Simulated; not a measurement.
**Te2P3: one candidate structure**

Aim: relax Te2P3 from this start, tetradymite type (R-3m, No. 166), and see where it ends.

Method: DFT PBE, scalar-relativistic, plane waves, PAW.

1 further run of the same task is left out (it didn't finish).

## Step 1: Starting point

It takes space group R-3m (No. 166, trigonal). Conventional cell: a = 3.901 Å, b = 3.901 Å, c = 27.124 Å, α = 90.00°, β = 90.00°, γ = 120.00°. Te (site symmetry 3m) has 6 P at 2.73 to 2.89 Å as nearest neighbours. Around P (site symmetry -3m) lie 6 Te at 2.89 Å. P (site symmetry 3m) is surrounded by 3 Te at 2.73 Å.

As a file:

```cif
data_structure
_symmetry_space_group_name_H-M 'P 1'
_symmetry_Int_Tables_number 1
_cell_length_a 9.3178
_cell_length_b 9.3178
_cell_length_c 9.3178
_cell_angle_alpha 24.166
_cell_angle_beta 24.166
_cell_angle_gamma 24.166
_cell_volume 119.16
loop_
_atom_site_label
_atom_site_type_symbol
_atom_site_fract_x
_atom_site_fract_y
_atom_site_fract_z
_atom_site_occupancy
Te1 Te 0.40000 0.40000 0.40000 1
Te2 Te 0.60000 0.60000 0.60000 1
P1 P 0.00000 0.00000 0.00000 1
P2 P 0.20950 0.20950 0.20950 1
P3 P 0.79050 0.79050 0.79050 1
```

## Step 2: A first look at the start

File input.yaml:

```yaml
crystal:
  lattice:
    - [1.9504870796, 1.1261142404, 9.0414970094]
    - [-1.9504870796, 1.1261142404, 9.0414970094]
    - [0.0, -2.2522284809, 9.0414970094]
  atoms:
    - { symbol: Te, position: [0.4, 0.4, 0.4] }
    - { symbol: Te, position: [0.6, 0.6, 0.6] }
    - { symbol: P, position: [0.0, 0.0, 0.0] }
    - { symbol: P, position: [0.2095, 0.2095, 0.2095] }
    - { symbol: P, position: [0.7905, 0.7905, 0.7905] }
basis:
  ecutwfc: 420
kpoints:
  mp_grid: { grid: [6, 6, 6] }
hamiltonian:
  xc: pbe
scf:
  occupations: { method: gaussian, width: 0.1 }
  lower_state_search: "off"
output:
  forces: true
  stress: true
  eigenvalues: true
```

On the command line:

```bash
$ dft run input.yaml --threads 1 --pin off --max-ram 2560MiB --backend cpu --events-out ev --progress --plain --runs-dir out
```

Output, cut to the lines that bear on the results:

```text
[...]
SCF converged after 8 iterations
Free energy (F): -16224.647559 eV
[...]
E sigma→0 (E₀):  -16224.640886 eV
Entropy (-TS):   -0.013346 eV (-2.669 meV/atom)
Fermi energy:    8.739743 eV
[...]
--- Forces (eV/Å), atoms counted from 1 ---
  atom   1  Te     0.00000000     0.00000000    -0.15661815
  atom   2  Te    -0.00000000    -0.00000000     0.15661815
  atom   3  P     -0.00000000     0.00000000     0.00000000
  atom   4  P      0.00000000     0.00000000    -0.57599894
  atom   5  P     -0.00000000    -0.00000000     0.57599894
[...]
--- Stress (GPa, compression-positive) ---
       -1.615573       0.000000       0.000000
        0.000000      -1.615573       0.000000
        0.000000       0.000000      -4.212217
  P = ⅓ Tr σ = -2.4811 GPa (-24.811 kbar)
--- Band table (eV; the first three rows and the last of 32) ---
[...]
```

Run time: 7.3 s. Hardware: 1 thread of Arm Neoverse V1, shared host; peak memory 0.39 GiB.

From the probe: pressure -2.5 GPa, largest force 0.58 eV/Å, gap on this mesh none (metal). With stress or forces this large, a rough relaxation on a coarse mesh goes ahead of the careful one.

(Part 1 of 3 ends here.)
